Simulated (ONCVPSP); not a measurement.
# Nobelium: generating and testing an ONCV potential

Aim: build the potential from the settings below, then test how well it stands in for the atom: other configurations, scattering, ghost states and the plane-wave cutoff that it needs.

Program: ONCVPSP 4.0.1. Reference atom: LDA (Perdew-Wang 92), scalar-relativistic, spherical and spin-unpolarised. All values are calculated.

**1. The design**

Typed settings, in words:

* element: nobelium (No, Z = 102)
* type: optimised norm-conserving Vanderbilt (ONCV)
* frozen core: [Xe] 4f14 5d10 5f14
* valence charge: 10
* reference configuration: 6s2 6p6 6d0.5 7s1.5
* partial waves: 6s+7s: rc 2.24 bohr, ncon 4, nbas 7, qcut 6 1/bohr, 2 projectors; 6p: rc 2.18 bohr, ncon 4, nbas 8, qcut 8 1/bohr, 2 projectors, debl 3.3 Ha; 6d: rc 4.78 bohr, ncon 4, nbas 9, qcut 3.4 1/bohr, 2 projectors, debl 3.4 Ha
* local potential: polynomial inside 1.58 bohr (lpopt 4, dvloc0 0 Ha)
* core correction: Teter function, fcfact 5.5, rcfact 1.5

The nodes and maxima of the atom's own shells, from an earlier all-electron run, set the scale for the radii.

All-electron outer shells of the reference configuration (LDA (PZ), scalar-relativistic, ld1.x):

| shell | level (eV) | outermost node (bohr) | outermost maximum (bohr) |
| --- | --- | --- | --- |
| 6s | -64.47 | 0.64 | 1.09 |
| 6p | -26.02 | 0.73 | 1.35 |
| 5f | -6.11 | 0.36 | 0.79 |
| 7s | -4.53 | 1.45 | 3.08 |
| 7p | -1.04 | 1.95 | 5.02 |
| 6d | -0.60 | 0.88 | 2.46 |

**2. The generation run**

Contents of No.dat:

```
# ATOM AND REFERENCE CONFIGURATION
# atsym  z   nc   nv     iexc    psfile
  No 102.00   14    4  -001012      upf
#
#   n    l    f
    1    0    2.00
    2    0    2.00
    2    1    6.00
    3    0    2.00
    3    1    6.00
    3    2   10.00
    4    0    2.00
    4    1    6.00
    4    2   10.00
    4    3   14.00
    5    0    2.00
    5    1    6.00
    5    2   10.00
    5    3   14.00
    6    0    2.00
    6    1    6.00
    6    2    0.50
    7    0    1.50
#
# PSEUDOPOTENTIAL AND OPTIMIZATION
# lmax
    2
#
#   l,   rc,      ep,       ncon, nbas, qcut
    0    2.24    0.00    4    7    6.00
    1    2.18    0.00    4    8    8.00
    2    4.78    0.00    4    9    3.40
#
# LOCAL POTENTIAL
# lloc, lpopt,  rc(5),   dvloc0
    4    4    1.58    0.00
#
# VANDERBILT-KLEINMAN-BYLANDER PROJECTORs
# l, nproj, debl
    0    2    3.90
    1    2    3.30
    2    2    3.40
#
# MODEL CORE CHARGE
# icmod, fcfact, rcfact
    3    5.50    1.50
#
# LOG DERIVATIVE ANALYSIS
# epsh1, epsh2, depsh
   -4.00    5.00    0.02
#
# OUTPUT GRID
# rlmax, drl
    6.00    0.01
#
# TEST CONFIGURATIONS
# ncnf
    4
# nvcnf
#   n    l    f
    4
    6    0    2.00
    6    1    6.00
    6    2    0.00
    7    0    2.00
#
    4
    6    0    2.00
    6    1    6.00
    6    2    0.00
    7    0    1.00
#
    4
    6    0    2.00
    6    1    6.00
    6    2    0.00
    7    0    0.00
#
    5
    6    0    2.00
    6    1    6.00
    6    2    0.00
    7    0    0.00
    7    1    1.00
#
```

Launch:

```console
$ oncvpsp.x < No.dat > No.out
```

What the program wrote to No.out (without the consistency checks and plot data):

```text
ONCVPSP  (Optimized Norm-Conservinng Vanderbilt PSeudopotential)
scalar-relativistic version 4.0.1

#   n    l    f        energy (Ha)
    1    0    2.00    -5.5258412E+03
    2    0    2.00    -1.0765614E+03
    2    1    6.00    -8.5437620E+02
    3    0    2.00    -2.8026749E+02
    3    1    6.00    -2.2010389E+02
    3    2   10.00    -1.7666219E+02
    4    0    2.00    -7.5369184E+01
    4    1    6.00    -5.5842053E+01
    4    2   10.00    -3.9298219E+01
    4    3   14.00    -2.2769737E+01
    5    0    2.00    -1.7431033E+01
    5    1    6.00    -1.1116031E+01
    5    2   10.00    -5.3905687E+00
    5    3   14.00    -2.2460014E-01
    6    0    2.00    -2.3694752E+00
    6    1    6.00    -9.5645229E-01
    6    2    0.50    -2.1996086E-02
    7    0    1.50    -1.6615107E-01

Reference configufation results
  iterations    35
  all-electron total energy (Ha)   -3.65747980D+04

Begin loop to  construct optimized pseudo wave functions
and semi-local pseudopoentials for all angular momenta

Calculating optimized projector #   1

 for l=   0

    Fraction of norm inside rc  0.985816
    Optimizing pswf for qcut=   6.01 a_B^-1,  ecut=  18.04 Ha
    Residual kinetic energy error=  3.10D-07 Ha

    Energy error per electron        Cutoff
         Ha          eV             Ha
         0.01000     0.27211        4.50
         0.00100     0.02721       10.71
         0.00010     0.00272       13.34
         0.00001     0.00027       15.43

Calculating optimized projector #   2

 for l=   0

    Fraction of norm inside rc  0.104961
    Optimizing pswf for qcut=   6.01 a_B^-1,  ecut=  18.04 Ha
    Residual kinetic energy error=  1.38D-06 Ha

    Energy error per electron        Cutoff
         Ha          eV             Ha
         0.01000     0.27211        3.39
         0.00100     0.02721       10.52
         0.00010     0.00272       13.72
         0.00001     0.00027       16.17

   Wellstate for l =  1  n =  8
     eigenvalue =   2.3435
     asymptotic potential =   2.8435
     half-point radius =  3.4521

Calculating optimized projector #   1

 for l=   1

    Fraction of norm inside rc  0.874548
    Optimizing pswf for qcut=   8.00 a_B^-1,  ecut=  32.03 Ha
    Residual kinetic energy error=  1.06D-08 Ha

    Energy error per electron        Cutoff
         Ha          eV             Ha
         0.01000     0.27211       10.60
         0.00100     0.02721       16.35
         0.00010     0.00272       20.42
         0.00001     0.00027       23.69

Calculating optimized projector #   2

 for l=   1

    Fraction of norm inside rc  0.196377
    Optimizing pswf for qcut=   8.00 a_B^-1,  ecut=  32.03 Ha
    Residual kinetic energy error=  1.97D-09 Ha

    Energy error per electron        Cutoff
         Ha          eV             Ha
         0.01000     0.27211       13.30
         0.00100     0.02721       19.10
         0.00010     0.00272       22.52
         0.00001     0.00027       25.16

   Wellstate for l =  2  n = 12
     eigenvalue =   3.3780
     asymptotic potential =   3.8780
     half-point radius =  7.8286

Calculating optimized projector #   1

 for l=   2

    Fraction of norm inside rc  0.654408
    Optimizing pswf for qcut=   3.40 a_B^-1,  ecut=   5.79 Ha
    Residual kinetic energy error=  8.40D-08 Ha

    Energy error per electron        Cutoff
         Ha          eV             Ha
         0.01000     0.27211        2.46
         0.00100     0.02721        3.41
         0.00010     0.00272        4.16
         0.00001     0.00027        4.82

Calculating optimized projector #   2

 for l=   2

    Fraction of norm inside rc  0.219425
    Optimizing pswf for qcut=   3.40 a_B^-1,  ecut=   5.79 Ha
    Residual kinetic energy error=  3.28D-04 Ha

    Energy error per electron        Cutoff
         Ha          eV             Ha
         0.01000     0.27211        5.16
         0.00100     0.02721        5.69
         0.00010     0.00272        6.65
         0.00001     0.00027       11.82

Construct Vanderbilt / Kleinmman-Bylander projectors

B matrix Hermiticity error, ll=   0
   1   2    2.7161E-04

  Orthonormal projector coefficients  4.9845E+00  1.1243E+00

B matrix Hermiticity error, ll=   1
   1   2   -4.7792E-04

  Orthonormal projector coefficients  5.3976E+00  8.8021E-01

B matrix Hermiticity error, ll=   2
   1   2   -1.0263E-04

  Orthonormal projector coefficients  3.4554E+00 -1.3533E+00

Model core correction analysis
  based on d2Exc/dn_idn_j

d2excae - all-electron derivatives

   -1.922428D-02   -1.519490D-02   -2.237258D-03   -1.321334D-03
   -1.519485D-02   -1.763347D-02   -5.292104D-03   -4.032186D-03
   -2.237259D-03   -5.292020D-03   -1.794504D-02   -1.879013D-02
   -1.321297D-03   -4.031561D-03   -1.878974D-02   -2.506358D-02

d2excps - pseudofunction derivatives with no core correction

   -5.654639D-02   -3.028180D-02   -2.475856D-03   -3.703098D-03
   -3.028402D-02   -3.038861D-02   -6.477414D-03   -5.535907D-03
   -2.475907D-03   -6.477271D-03   -2.085263D-02   -2.176951D-02
   -3.704043D-03   -5.534987D-03   -2.176747D-02   -2.761675D-02

rms 2nd derivative error    1.135353E-02

rmatch, rhocmatch    1.4254    3.0733

Teter function model core charge with specified parameters

d2excps - pseudofunction derivatives with core correction

   -2.668799D-02   -1.614580D-02   -1.502767D-03   -1.851559D-03
   -1.614586D-02   -1.742424D-02   -4.511983D-03   -4.061081D-03
   -1.502748D-03   -4.511691D-03   -1.977169D-02   -2.078525D-02
   -1.851533D-03   -4.060175D-03   -2.078338D-02   -2.652992D-02

rms 2nd derivative error    2.148570E-03

Pseudoatom total energy  -35.242544

Diagnostic tests using Vanderbilt-Kleinman-Bylander pseudopotentials
  1 or more projectors used as specified by nproj input data

   l    rcore       rmatch      e in        delta e   norm test  slope test

   0   2.2457935   2.3139807  -2.3694752   0.0000019   1.0002219   1.0002044
   0   2.2457935   2.3139807  -0.1661511   0.0000009   1.0000249   1.0000194

   1   2.1926933   2.2592683  -0.9564523  -0.0000004   1.0001118   1.0001166
   1   2.1926933   2.2592683   2.3435477   0.0000433   1.0002290   1.0002290

   2   4.8007973   4.9465599  -0.0219961   0.0000001   1.0023630   1.0023678
   2   4.8007973   4.9465599   3.3780039   0.0000376   0.9999674   0.9999674

 Testing for bound ghosts
   n   l    E NL Schr. Eq   E Basis Diag.   E Cutoff

   1   0       -2.369473       -2.369473     38.01
   2   0       -0.166150       -0.149193     38.01

   2   1       -0.956453       -0.956446     63.19

       2                       -0.045549     19.22  WARNING - GHOST(-)
   3   2       -0.021996       -0.021382     19.22

 Testing for highly-localized positive-energy ghosts
       l    <radius>/rc     E Basis Diag.   E Cutoff

Test configuration 0

   n   l     f        eae           eps        diff
   1   0  2.0000-5525.84117187
   2   0  2.0000-1076.56136059
   2   1  6.0000 -854.37619835
   3   0  2.0000 -280.26748572
   3   1  6.0000 -220.10389428
   3   2 10.0000 -176.66219302
   4   0  2.0000  -75.36918406
   4   1  6.0000  -55.84205268
   4   2 10.0000  -39.29821930
   4   3 14.0000  -22.76973686
   5   0  2.0000  -17.43103272
   5   1  6.0000  -11.11603069
   5   2 10.0000   -5.39056869
   5   3 14.0000   -0.22460014
   6   0  2.0000   -2.36947519   -2.36947325    1.93D-06
   6   1  6.0000   -0.95645229   -0.95645267   -3.82D-07
   6   2  0.5000   -0.02199609   -0.02199595    1.41D-07
   7   0  1.5000   -0.16615107   -0.16615017    9.01D-07

    Total energies and differences
      AE_ref= -3.65747980D+04  AE_tst= -3.65747980D+04  dif=  0.00D+00
      PS_ref= -3.52425438D+01  PS_tst= -3.52425438D+01  dif= -7.11D-14
      PSP excitation error=  7.11D-14

Test configuration 1

   n   l     f        eae           eps        diff
   1   0  2.0000-5525.83381941
   2   0  2.0000-1076.55466094
   2   1  6.0000 -854.36950566
   3   0  2.0000 -280.26077495
   3   1  6.0000 -220.09718257
   3   2 10.0000 -176.65552600
   4   0  2.0000  -75.36247391
   4   1  6.0000  -55.83535253
   4   2 10.0000  -39.29153601
   4   3 14.0000  -22.76304460
   5   0  2.0000  -17.42449048
   5   1  6.0000  -11.10955767
   5   2 10.0000   -5.38424631
   5   3 14.0000   -0.21854534
   6   0  2.0000   -2.36382272   -2.35964984    4.17D-03
   6   1  6.0000   -0.95038470   -0.94791082    2.47D-03
   7   0  2.0000   -0.15969232   -0.15947526    2.17D-04

    Total energies and differences
      AE_ref= -3.65747980D+04  AE_tst= -3.65748700D+04  dif= -7.21D-02
      PS_ref= -3.52425438D+01  PS_tst= -3.53147011D+01  dif= -7.22D-02
      PSP excitation error=  1.03D-04

Test configuration 2

psatom: WARNING lschvkbb convergence error n,l,iter=   3   2   4
ea(ii),et,emin,emax -2.401432E-02 -2.641575E-02 -2.641575E-02 -2.641575E-02
run_config: WARNING for fully non-local PS atom, stg. 1
 WARNING no output for configuration 3

Test configuration 3

psatom: WARNING lschvkbb convergence error n,l,iter=   3   2   3
ea(ii),et,emin,emax -2.199595E-02 -2.419554E-02 -2.419554E-02 -2.419554E-02
run_config: WARNING for fully non-local PS atom, stg. 1
 WARNING no output for configuration 4

Test configuration 4

psatom: WARNING lschvkbb convergence error n,l,iter=   3   2   3
ea(ii),et,emin,emax -2.199595E-02 -2.419554E-02 -2.419554E-02 -2.419554E-02
run_config: WARNING for fully non-local PS atom, stg. 1
 WARNING no output for configuration 5
```

It took 6.3 s on 1 thread, shared host.

All-electron and pseudo partial waves u(r) = r·R(r), from the program's wave files:

```csv
r (bohr),6d AE,6d PS
0.239,0.1132,0.0020
0.478,-0.1426,0.0156
0.717,-0.1220,0.0488
0.956,0.0623,0.1042
1.195,0.2270,0.1782
1.434,0.3383,0.2622
1.673,0.4057,0.3450
1.912,0.4434,0.4161
2.151,0.4620,0.4681
2.390,0.4685,0.4981
2.629,0.4675,0.5075
2.868,0.4618,0.5010
3.107,0.4532,0.4845
3.346,0.4426,0.4637
3.585,0.4308,0.4425
3.824,0.4183,0.4232
4.063,0.4051,0.4062
4.302,0.3916,0.3911
4.541,0.3779,0.3770
4.780,0.3641,0.3632
5.019,0.3503,0.3494
5.258,0.3365,0.3357
5.497,0.3229,0.3222
5.736,0.3095,0.3088
5.975,0.2964,0.2957
6.214,0.2956,0.2949
```

Densities times 4π (e/bohr³); a dash where the program caps the true core:

```csv
r (bohr),pseudo valence,true core,model core
0.239,3.872,–,16.25
0.717,5.001,–,11.8
1.195,4.38,8.352,6.093
1.673,1.763,1.198,2.125
2.151,0.5164,0.2478,0.4463
2.629,0.1839,0.06262,0.04174
3.107,0.08729,0.01815,0.0002514
3.585,0.04883,0.005823,0.0003546
4.063,0.02904,0.002018,3.312e-05
4.541,0.01754,0.0007416,1.304e-05
5.019,0.01059,0.0002849,5.827e-06
5.497,0.006384,0.0001134,6.274e-07
5.975,0.003861,4.642e-05,1.185e-06
```

**3. Transferability, from the output's test configurations**

3 tests gave no usable energy difference (6s2 6p6 6d0 7s1; 6s2 6p6 6d0 7s0; 6s2 6p6 6d0 7s0 7p1).

Energies count from the reference configuration 6s2 6p6 6d0.5 7s1.5; the error is all-electron less pseudo.

| valence configuration | charge | ΔE all-electron (eV) | error AE − PS (meV) |
| --- | --- | --- | --- |
| 6s2 6p6 6d0 7s2 | 0 | -1.961 | +2.8 |

**4. Scattering by logarithmic derivatives**

Taken from the files of the generation run. The phase is arctan(r·R′/R) of the radial function R, unwrapped, with energies in Ha. A pole is an energy at which the radial function vanishes at the test radius. The pseudo phase is shifted by a multiple of π to meet the all-electron one at the reference energy. Levels narrower than the energy grid can be missing from the poles. The last column is the largest difference on the grid between −0.5 and +0.5 Ha.

```tsv
channel	radius (bohr)	reference (Ha)	poles AE	poles PS	window around the reference with phases within 0.05 rad (Ha)	largest difference near zero (rad)
s	2.27	-0.17	-2.27, 2.90	-2.27, 2.85	below 4.4	0.000
p	2.22	-0.96	-0.52	-0.52, 4.99	the whole range	0.000
d	4.86	-0.02	0.06, 0.86, 2.26, 4.21	0.51, 2.73, 4.33	0.0 to 0.0	1.952
```

Phases (rad) along the scan:

```csv
E (Ha),d AE,d PS,p AE,p PS
-3.98,1.492,1.492,1.353,1.353
-3.50,1.486,1.486,1.329,1.329
-3.02,1.479,1.479,1.293,1.293
-2.54,1.470,1.469,1.234,1.234
-2.06,1.458,1.456,1.114,1.114
-1.58,1.440,1.435,0.690,0.690
-1.10,1.409,1.397,-1.032,-1.032
-0.62,1.341,1.290,-1.529,-1.529
-0.14,0.800,-0.472,-1.689,-1.690
0.34,-3.473,-1.520,-1.817,-1.817
0.82,-4.695,-1.633,-2.003,-2.003
1.30,-5.067,-1.737,-2.461,-2.462
1.78,-7.724,-2.275,-3.609,-3.609
2.26,-7.854,-4.514,-4.241,-4.241
2.74,-7.965,-4.715,-4.452,-4.452
3.22,-10.523,-7.304,-4.553,-4.553
3.70,-10.930,-7.782,-4.613,-4.614
4.18,-10.992,-7.839,-4.656,-4.657
4.66,-11.046,-7.894,-4.690,-4.691
```

**5. Plane-wave cutoff and ghosts**

From the same output: the cutoffs (Ha) at which the residual kinetic energy of the hardest occupied pseudo-wave falls to 1 and 0.1 mHa per electron are 16 Ha and 20 Ha.

The program's own ghost test: GHOST(-) flagged for d at -1.24 eV; no localised positive-energy state flagged.

Cutoff (Ha) at which the first wave of each channel reaches a given error (Ha per electron):

```
  error     s     p    d
1.0e-02   4.5  10.6  2.5
3.2e-03   8.9  13.9  3.0
1.0e-03  10.7  16.3  3.4
3.2e-04  12.2  18.5  3.8
1.0e-04  13.3  20.4  4.2
3.2e-05  14.4  22.1  4.5
1.0e-05  15.4  23.7  4.8
```

**6. What came out**

| quantity | value |
| --- | --- |
| cutoffs for 1 and 0.1 mHa per electron, occupied waves | 16 Ha and 20 Ha |
| bound ghosts | d at -1.24 eV |
| GHOST(+) flags | none at low energy |
| largest test error (AE − PS) | +2.8 meV, for 6s2 6p6 6d0 7s2 (3 tests unsolved) |
| largest phase difference near zero energy, channels read | 1.952 rad |
| rms error of d²Exc/dn², without and with the model core | 11.35 and 2.15 mHa |

In words: It has a bound ghost (d), a state that the atom doesn't have, and that rules the file out. By total energies transferability is very good where solved: the largest error is 2.8 meV on 2.0 eV, for 6s2 6p6 6d0 7s2. Atomic tests can pass in spite of a ghost, since they solve only for the levels asked. Of the tests 3 gave no usable energy difference, which is a warning in itself. The potential is soft on the atom at that tolerance: the looser tolerance needs 16 Ha. At the looser tolerance the 6p wave is the slowest; 6s needs 11 Ha. Of the channels read, d scatters worst near zero energy, by up to 1.95 rad. All of this concerns the isolated atom, not yet a solid.
